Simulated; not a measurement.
# Ge (ordered beta-tin type): the structure under pressure, part 3 of 4

Aim: for Ge (ordered beta-tin type), follow the structure under pressure.

DFT LDA, scalar-relativistic, plane waves, PAW.

### 4 Cell and atoms relaxed at 12 GPa

It takes the final geometry of step 3.

Input file input.yaml:

```yaml
crystal:
  lattice:
    - [-2.4684811856, 2.4684811856, 1.3562394852]
    - [2.4684811856, -2.4684811856, 1.3562394852]
    - [2.4684811856, 2.4684811856, -1.3562394852]
  atoms:
    - { symbol: Ge, position: [0.0, 0.0, 0.0] }
    - { symbol: Ge, position: [0.75, 0.25, 0.5] }
scf:
  occupations: { method: gaussian, width: 0.1 }
output:
  forces: true
  stress: true
  eigenvalues: true
hamiltonian:
  xc: lda
basis:
  ecutwfc: 500
kpoints:
  mp_grid: { grid: [18, 18, 18] }
relax:
  f_tol: 0.003
  max_steps: 60
  cell: { stress_tol: 0.02, p_target: 12 }
```

Launch:

```console
dft run input.yaml --threads 1 --pin off --max-ram 4096MiB --backend cpu --events-out ev --progress --plain --runs-dir out
```

The program printed:

```text
Warning: RAYON_NUM_THREADS=1 ignored (pool sized by the plan → 1); use --threads N
Engine: dft, x86_64-unknown-linux-gnu
Pseudopotentials: kind: paw
Pseudopotential: Ge, paw, valence charge 14, recommended cutoff 420 eV (normal), Ge.paw
Functional definition: SPW92
  exchange = slater_x
  correlation = pw_c
Crystal: 2 atoms, lattice volume = 33.056 Å³
Basis set: ecut = 500 eV, 821 PW (Γ)
Bands: 18, of which v1, the nominal top of the filled ones, is band 14 counted from 1 (13 counted from 0)
Symmetry: 16 space group operations
Space group: I41/amd (ITA 141), of the structure as read, at distance tolerance 3.2e-5 Å
k-points: 480 of 5832
Non-local potential: Ge, projectors of the file, l = 0: 2, l = 1: 2, l = 2: 3, l = 3: 1
PAW form: soft (Blöchl's): semilocal exchange-correlation on the pseudo side does not see the compensation charge
PAW frozen core: Ge, regenerated for the run's functional, and the local potential with it (the file was generated under x = pbe(κ = 0.804, μ = 0.2195149727645171), c = pbe(β = 0.06672455060314922))
PAW one-centre angular grid: Ge, 590 points (default); XC on 64 Gauss nodes
Initial density: superposition of atomic densities (neutral atoms: chi_scale 0, normalization atom), corrected by the library's trained network
Initial wavefunctions: pseudopotential atomic-orbital guess
Functional: x = slater, c = lda
SCF iter   1: F=—  HF=-8431.021073 eV  |F-HF|=—  |Δ(HF+E_count)|=         —  Δρ=5.53e-3  dr2=4.62e-3  ethr=1.77e-3  ⟨swp⟩=5.1  Hψ=35700  notcnv=0
preconditioner: auto → Kerker (q_TF=auto, 2.654 Å⁻¹)  [metal: Δε(μ)=0.010 eV  Ē_g=24.131 eV  σ=0.100 eV  W_gap=0.06  n_scr=16 (ndim 8)  ℏωp=34.2 eV  f_vac=0.000  D(μ)=0.66/eV (n_scr^D=4)]
SCF iter   2: F=—  HF=-8431.018647 eV  |F-HF|=—  |Δ(HF+E_count)|=   2.43e-3  Δρ=3.21e-3  dr2=2.06e-3  ethr=1.65e-5  ⟨swp⟩=2.9  Hψ=19005  notcnv=0
SCF iter   3: F=—  HF=-8431.017976 eV  |F-HF|=—  |Δ(HF+E_count)|=   6.71e-4  Δρ=8.55e-4  dr2=2.36e-4  ethr=7.37e-6  ⟨swp⟩=1.0  Hψ=8558  notcnv=0
SCF iter   4: F=—  HF=-8431.017878 eV  |F-HF|=—  |Δ(HF+E_count)|=   9.81e-5  Δρ=1.53e-4  dr2=5.17e-6  ethr=8.44e-7  ⟨swp⟩=2.0  Hψ=10489  notcnv=0
SCF iter   5: F=—  HF=-8431.017877 eV  |F-HF|=—  |Δ(HF+E_count)|=   5.06e-7  Δρ=2.57e-5  dr2=2.07e-7  ethr=1.84e-8  ⟨swp⟩=2.0  Hψ=13390  notcnv=0
SCF iter   6: F=-8431.017877 eV  HF=-8431.017877 eV  |F-HF|=8.95e-8  |Δ(HF+E_count)|=   3.49e-9  Δρ=1.32e-5  dr2=3.57e-8  ethr=3.57e-10  ⟨swp⟩=5.3  Hψ=38211  notcnv=0
SCF 1 converged in 6 iterations: F = -8431.017877 eV  dr2 = 3.57e-8
relax step   1: F+E_penalty+E_count = -8431.01787738 eV  Δ(F+E_penalty+E_count) = +0.000e0 eV  max|allowed force component| = 1.388e-17 eV/Å  Δτ_max = 0.0000 Å  P = +7.992 GPa  Ω = 33.056 Å³  (6 SCF iters, dr2 threshold 1.00e-7 eV, accepted)
Crystal: 2 atoms, lattice volume = 31.693 Å³
Basis set: ecut = 500 eV, 789 PW (Γ)
Initial density: handed on by an earlier stage of this run
Initial wavefunctions: those handed on with the density
iter 1 solved again at ethr=1.56e-6 eV; its pass at ethr=3.10e-3 eV (dr2=4.37e-4 eV) is discarded
SCF iter   1: F=—  HF=-8430.927514 eV  |F-HF|=—  |Δ(HF+E_count)|=         —  Δρ=1.57e-3  dr2=4.44e-4  ethr=1.56e-6  ⟨swp⟩=1.0  Hψ=46547  notcnv=0
preconditioner: auto → none  [metal: Δε(μ)=0.022 eV  Ē_g=24.370 eV  σ=0.100 eV  W_gap=0.12  n_scr=8 (ndim 8)  ℏωp=34.9 eV  f_vac=0.000  D(μ)=0.66/eV (n_scr^D=4)]
SCF iter   2: F=—  HF=-8430.927546 eV  |F-HF|=—  |Δ(HF+E_count)|=   3.17e-5  Δρ=7.89e-4  dr2=1.03e-4  ethr=1.56e-6  ⟨swp⟩=1.0  Hψ=8640  notcnv=0
SCF iter   3: F=—  HF=-8430.927568 eV  |F-HF|=—  |Δ(HF+E_count)|=   2.27e-5  Δρ=4.49e-5  dr2=4.90e-7  ethr=3.69e-7  ⟨swp⟩=2.0  Hψ=14689  notcnv=0
SCF iter   4: F=-8430.927567 eV  HF=-8430.927567 eV  |F-HF|=4.20e-8  |Δ(HF+E_count)|=   1.48e-6  Δρ=2.99e-5  dr2=1.14e-7  ethr=7.14e-10  ⟨swp⟩=5.0  Hψ=38904  notcnv=0
SCF 2 converged in 4 iterations: F = -8430.927567 eV  dr2 = 1.14e-7
relax step   2: F+E_penalty+E_count = -8430.92756681 eV  Δ(F+E_penalty+E_count) = +9.031e-2 eV  max|allowed force component| = 6.939e-18 eV/Å  Δτ_max = 0.0000 Å  P = +13.454 GPa  Ω = 31.693 Å³  energy of the carried Pulay correction = +2.635e-4 eV  (4 SCF iters, dr2 threshold 2.00e-7 eV, accepted)
Crystal: 2 atoms, lattice volume = 32.050 Å³
Basis set: ecut = 500 eV, 813 PW (Γ)
iter 1 solved again at ethr=2.90e-7 eV; its pass at ethr=3.10e-3 eV (dr2=8.11e-5 eV) is discarded
SCF iter   1: F=—  HF=-8430.955858 eV  |F-HF|=—  |Δ(HF+E_count)|=         —  Δρ=4.21e-4  dr2=3.60e-5  ethr=2.90e-7  ⟨swp⟩=2.0  Hψ=45411  notcnv=0
preconditioner: auto → none  [metal: Δε(μ)=0.014 eV  Ē_g=24.326 eV  σ=0.100 eV  W_gap=0.08  n_scr=8 (ndim 8)  ℏωp=34.7 eV  f_vac=0.000  D(μ)=0.65/eV (n_scr^D=4)]
SCF iter   2: F=—  HF=-8430.955858 eV  |F-HF|=—  |Δ(HF+E_count)|=   3.07e-7  Δρ=2.07e-4  dr2=7.89e-6  ethr=1.29e-7  ⟨swp⟩=1.0  Hψ=8640  notcnv=0
SCF iter   3: F=—  HF=-8430.955859 eV  |F-HF|=—  |Δ(HF+E_count)|=   1.20e-6  Δρ=9.69e-6  dr2=2.05e-8  ethr=7.14e-10  ⟨swp⟩=3.0  Hψ=33543  notcnv=0
SCF iter   4: F=-8430.955859 eV  HF=-8430.955859 eV  |F-HF|=1.51e-8  |Δ(HF+E_count)|=   4.56e-8  Δρ=9.60e-6  dr2=1.22e-8  ethr=7.34e-11  ⟨swp⟩=4.0  Hψ=28195  notcnv=0
SCF 3 converged in 4 iterations: F = -8430.955859 eV  dr2 = 1.22e-8
relax step   3: F+E_penalty+E_count = -8430.95585873 eV  Δ(F+E_penalty+E_count) = -2.829e-2 eV  max|allowed force component| = 6.939e-18 eV/Å  Δτ_max = 0.0000 Å  P = +11.906 GPa  Ω = 32.050 Å³  energy of the carried Pulay correction = +1.935e-4 eV  (4 SCF iters, dr2 threshold 2.00e-7 eV, accepted)
Crystal: 2 atoms, lattice volume = 32.032 Å³
iter 1 solved again at ethr=2.16e-9 eV; its pass at ethr=3.10e-3 eV (dr2=6.04e-7 eV) is discarded
SCF iter   1: F=—  HF=-8430.954570 eV  |F-HF|=—  |Δ(HF+E_count)|=         —  Δρ=4.56e-5  dr2=5.84e-7  ethr=2.16e-9  ⟨swp⟩=2.0  Hψ=45244  notcnv=0
preconditioner: auto → none  [metal: Δε(μ)=0.003 eV  Ē_g=24.324 eV  σ=0.100 eV  W_gap=0.02  n_scr=8 (ndim 8)  ℏωp=34.7 eV  f_vac=0.000  D(μ)=0.65/eV (n_scr^D=4)]
SCF iter   2: F=—  HF=-8430.954570 eV  |F-HF|=—  |Δ(HF+E_count)|=   1.76e-7  Δρ=1.84e-5  dr2=8.01e-8  ethr=2.08e-9  ⟨swp⟩=2.1  Hψ=15121  notcnv=0
SCF iter   3: F=-8430.954570 eV  HF=-8430.954570 eV  |F-HF|=2.94e-9  |Δ(HF+E_count)|=   1.82e-8  Δρ=2.95e-6  dr2=1.69e-9  ethr=2.21e-10  ⟨swp⟩=4.0  Hψ=25977  notcnv=0
SCF 4 converged in 3 iterations: F = -8430.954570 eV  dr2 = 1.69e-9
relax step   4: F+E_penalty+E_count = -8430.95457004 eV  Δ(F+E_penalty+E_count) = +1.289e-3 eV  max|allowed force component| = 1.735e-18 eV/Å  Δτ_max = 0.0000 Å  P = +11.981 GPa  Ω = 32.032 Å³  energy of the carried Pulay correction = +1.969e-4 eV  (3 SCF iters, dr2 threshold 6.18e-8 eV, accepted)
Crystal: 2 atoms, lattice volume = 32.028 Å³
iter 1 solved again at ethr=2.43e-9 eV; its pass at ethr=3.10e-3 eV (dr2=6.80e-7 eV) is discarded
SCF iter   1: F=—  HF=-8430.954279 eV  |F-HF|=—  |Δ(HF+E_count)|=         —  Δρ=4.99e-5  dr2=8.16e-7  ethr=2.43e-9  ⟨swp⟩=2.0  Hψ=45259  notcnv=0
preconditioner: auto → none  [metal: Δε(μ)=0.005 eV  Ē_g=24.324 eV  σ=0.100 eV  W_gap=0.03  n_scr=8 (ndim 8)  ℏωp=34.7 eV  f_vac=0.000  D(μ)=0.64/eV (n_scr^D=4)]
SCF iter   2: F=—  HF=-8430.954279 eV  |F-HF|=—  |Δ(HF+E_count)|=   2.77e-7  Δρ=1.87e-5  dr2=9.70e-8  ethr=2.43e-9  ⟨swp⟩=2.0  Hψ=10024  notcnv=0
SCF iter   3: F=-8430.954279 eV  HF=-8430.954279 eV  |F-HF|=1.84e-9  |Δ(HF+E_count)|=   3.19e-8  Δρ=2.43e-6  dr2=9.68e-10  ethr=2.82e-11  ⟨swp⟩=3.0  Hψ=34204  notcnv=0
SCF 5 converged in 3 iterations: F = -8430.954279 eV  dr2 = 9.68e-10
relax step   5: F+E_penalty+E_count = -8430.95427872 eV  Δ(F+E_penalty+E_count) = +2.913e-4 eV  max|allowed force component| = 6.939e-18 eV/Å  Δτ_max = 0.0000 Å  P = +12.000 GPa  Ω = 32.028 Å³  energy of the carried Pulay correction = +1.977e-4 eV  (3 SCF iters, dr2 threshold 7.91e-9 eV, accepted)
Initial wavefunctions: pseudopotential atomic-orbital guess (no wavefunctions were taken with the density)
iter 1 solved again at ethr=1.15e-7 eV; its pass at ethr=3.10e-3 eV (dr2=3.22e-5 eV) is discarded
SCF iter   1: F=—  HF=-8430.954101 eV  |F-HF|=—  |Δ(HF+E_count)|=         —  Δρ=2.47e-5  dr2=3.07e-8  ethr=1.15e-7  ⟨swp⟩=3.0  Hψ=57288  notcnv=0
SCF iter   2: F=—  HF=-8430.954101 eV  |F-HF|=—  |Δ(HF+E_count)|=   1.19e-7  Δρ=1.47e-5  dr2=1.67e-8  ethr=1.10e-10  ⟨swp⟩=2.0  Hψ=13848  notcnv=0
SCF iter   3: F=—  HF=-8430.954101 eV  |F-HF|=—  |Δ(HF+E_count)|=   7.62e-9  Δρ=2.27e-6  dr2=2.59e-10  ethr=5.95e-11  ⟨swp⟩=2.9  Hψ=15804  notcnv=0
SCF iter   4: F=—  HF=-8430.954101 eV  |F-HF|=—  |Δ(HF+E_count)|=  4.64e-10  Δρ=4.05e-7  dr2=1.60e-11  ethr=1.00e-12  ⟨swp⟩=2.0  Hψ=15369  notcnv=0
SCF iter   5: F=-8430.954101 eV  HF=-8430.954101 eV  |F-HF|=0.00e0  |Δ(HF+E_count)|=  1.82e-12  Δρ=4.45e-8  dr2=3.71e-13  ethr=1.00e-12  ⟨swp⟩=4.3  Hψ=30982  notcnv=0
SCF 6 converged in 5 iterations: F = -8430.954101 eV  dr2 = 3.71e-13
relax step   6: F+E_penalty+E_count = -8430.95410146 eV  Δ(F+E_penalty+E_count) = +1.773e-4 eV  max|allowed force component| = 1.388e-17 eV/Å  Δτ_max = 0.0000 Å  P = +11.993 GPa  Ω = 32.028 Å³  stress off target by 7.25e-3 GPa  SCF on the basis re-selected at this cell (its energy is not comparable with the rows above)  (5 SCF iters)
basis re-selected at this cell: Δ(F+E_penalty+E_count) = +1.773e-4 eV, ΔP = -0.007 GPa vs the last step (what re-selecting the basis moved, of the pressure what is left beyond the Pulay correction that the steps carried, after the strain that the cell walked since its last selection, with what the two solves' SCF thresholds leave and, on support functions, any second-order correction that the steps lacked; it is no measure of the basis error at this ecutwfc). This SCF's stress stands 7.25e-3 GPa from its target on what of the cell is left free (relax.cell.stress_tol is 2.00e-2 GPa) and its largest allowed force component is 1.39e-17 eV/Å (relax.f_tol is 3.00e-3 eV/Å): within both
SCF converged after 5 iterations
Free energy (F): -8430.954101 eV
Harris-Foulkes:  -8430.954101 eV  (|F-HF|=0.00e0)
Internal energy: -8430.950890 eV  (E = F + TS)
E sigma→0 (E₀):  -8430.952496 eV
Entropy (-TS):   -0.003212 eV (-1.606 meV/atom)
Fermi energy:    13.278017 eV
--- Per-component energies (eV) ---
  E_band       = -172.172610
  E_kinetic    = 228.029403
  E_local      = -4062.470877  (includes V_loc(G=0)·N_el)
  E_nonlocal   = 841.583573
  E_hartree    = 1791.951228
  E_xc         = -153.492872
  E_vxc        = -134.150052  (∫ρ·V_xc dr)
  E_paw        = -3879.979931  (= ΣΔE_a)
  E_vpaw       = -629.067097  (= ΣTr[D̂ρ^β])
  E_aug_tail   = 0.000035  (compensation charges beyond the density's cutoff)
  E_ewald      = -3200.388101
  E_core_change = 3.816652  (= ΣΔE_core)
  E_smearing   = -0.003212  (= −TS)
  E_closure    = -0.000000  (closes the sum)
  Σ components = -8430.954101   (vs F -8430.954101, Δ=0.00e0)
--- Forces (eV/Å), atoms counted from 1 ---
  atom   1  Ge    -0.00000000     0.00000000     0.00000000
  atom   2  Ge    -0.00000000    -0.00000000     0.00000000
  max |Σ_I F_I| component: 2.78e-17 eV/Å
--- Stress (GPa, compression-positive) ---
       11.992748       0.000000       0.000000
        0.000000      11.992748       0.000000
       -0.000000       0.000000      11.994133
  P = ⅓ Tr σ = 11.9932 GPa (119.932 kbar)
--- Band table (eV; the first three rows and the last of 480) ---
  k-point 0: bands = ["-11.7782", "-11.6923", "-11.6749", "-11.6501", "-11.4986", "-11.4986", "-11.4887", "-11.4887", "-11.3948", "-11.2994", "-1.4039", "9.7372", "10.5393", "10.5393", "16.3383", "21.9076", "21.9076", "22.3003"]
  k-point 1: bands = ["-11.7757", "-11.6929", "-11.6725", "-11.6517", "-11.4997", "-11.4971", "-11.4879", "-11.4877", "-11.3964", "-11.3020", "-1.3654", "9.0579", "10.5822", "11.1150", "16.5484", "21.2821", "21.6867", "22.4918"]
  k-point 2: bands = ["-11.7685", "-11.6947", "-11.6654", "-11.6562", "-11.5032", "-11.4931", "-11.4857", "-11.4849", "-11.4010", "-11.3098", "-1.2498", "8.0494", "10.7105", "11.8259", "17.1647", "20.3280", "21.1135", "22.3527"]
  k-point 479: bands = ["-11.7046", "-11.7046", "-11.5366", "-11.5366", "-11.5057", "-11.5057", "-11.4944", "-11.4944", "-11.4830", "-11.4830", "3.9019", "3.9019", "6.3758", "6.3758", "19.7500", "19.7500", "26.1136", "26.1136"]
--- Relaxed structure (5 steps of the walk, 5 accepted, 1 SCFs on fresh bases) ---
  F+E_penalty+E_count = -8430.95410146 eV   max|allowed force component| = 1.388e-17 eV/Å   (the final SCF, on the basis selected at the relaxed cell)
  cell:  # Å, volume = 32.0283 Å³
    - [-2.4433416026190025, 2.4433416026190025, 1.3412349071841843]
    - [2.4433416026190025, -2.4433416026190025, 1.3412349071841843]
    - [2.4433416026190025, 2.4433416026190025, -1.3412349071841843]
  atoms:
    - { symbol: Ge, position: [4.223582291979575e-34, 4.485683576958714e-34, 1.8895674033379745e-35] }
    - { symbol: Ge, position: [0.75, 0.24999999999999997, 0.5] }
```

It took 2.1 min on 1 thread of Intel Xeon Platinum 8488C (Sapphire Rapids), shared host; peak memory 0.65 GiB.

Relaxation path:

| step | energy from step 1 (eV/cell) | largest force component (eV/Å) | pressure (GPa) | volume (Å³) |
| --- | --- | --- | --- | --- |
| 1 | 0.0000 | 0.0000 | 7.99 | 33.06 |
| 2 | 0.0903 | 0.0000 | 13.45 | 31.69 |
| 3 | 0.0620 | 0.0000 | 11.91 | 32.05 |
| 4 | 0.0633 | 0.0000 | 11.98 | 32.03 |
| 5 | 0.0636 | 0.0000 | 12.00 | 32.03 |
| 6 | 0.0638 | 0.0000 | 11.99 | 32.03 |

Step 1 is the start. Step 6 repeats the geometry before it on a plane-wave basis chosen anew for that cell, so its energy need not be comparable with the rows above.

Lengths and angles in the start's conventional setting:

«Before» is this run's own start.

|  | before | after | change |
| --- | --- | --- | --- |
| a (Å) | 4.937 | 4.887 | -1.0 % |
| b (Å) | 4.937 | 4.887 | -1.0 % |
| c (Å) | 2.712 | 2.682 | -1.1 % |
| volume (Å³/atom) | 16.53 | 16.01 | -3.1 % |
| shortest distance (Å) | 2.560 | 2.534 | -1.0 % |
| space group (0.01 Å) | I4_1/amd | I4_1/amd | same |

Forces and stress were held to the start's 16 operations: a distortion of lower symmetry was not tested.

(Continued in part 4 of 4.)
